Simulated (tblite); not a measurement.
# C10H8SSe: the cost of one run

Computed with tblite 0.8.0 (tight binding) and PySCF 2.14.0 (DFT, with response routines of our own); each step states its level. Atoms count from 0 throughout.

## 1. The starting structure

20 atoms, charge 0, multiplicity 1; geometry from: UFF geometry. This is the first candidate.

Bonds of the start (Å): C10–C11 1.39, C10–H19 1.08, C1–C11 1.39, C1–C2 1.37, C2–C3 1.39, C2–H13 1.08, C3–C5 1.40, C3–Se4 1.91, C5–C11 1.46, C5–C6 1.39, C6–C7 1.39, C6–H15 1.08, C7–C8 1.40, C7–H16 1.09, C8–C9 1.39, C8–H17 1.09, C9–C10 1.39, C9–H18 1.08, S0–C1 1.81, S0–H12 1.42, Se4–H14 1.53.

## 2. GFN2-xTB relaxation, isomer A, conformer 1

The job: settings as JSON, then the geometry in Å.

```
{"job": {"xc": "GFN2-xTB", "basis": "xTB", "kind": "relax"}, "charge": 0, "multiplicity": 1}
S      2.662800    -2.429000    -0.328300
C      1.746000    -0.874000    -0.394000
C      2.334000     0.331400    -0.693100
C      1.347900     1.314800    -0.654500
Se     1.672500     3.166300    -0.998200
C      0.131000     0.724400    -0.301900
C     -1.058600     1.421600    -0.159900
C     -2.290200     0.888400     0.193400
C     -2.633100    -0.443600     0.471400
C     -1.846300    -1.588200     0.488700
C     -0.485700    -1.718900     0.216900
C      0.394000    -0.703000    -0.127000
H      2.952000    -2.257300     1.046700
H      3.370700     0.497200    -0.942200
H      1.970800     3.423900     0.482500
H     -1.045500     2.488700    -0.315700
H     -3.109400     1.600100     0.251400
H     -3.682500    -0.608300     0.715700
H     -2.356400    -2.503900     0.744300
H     -0.079200    -2.719800     0.300700
```

Command:

```console
> OMP_NUM_THREADS=1 python ens_run.py task.json out
```

One launch serves the whole session.

Q: Estimate the wall time of this first job on 1 thread of Intel Xeon at 2.80GHz, shared host.

About 4.3 s.
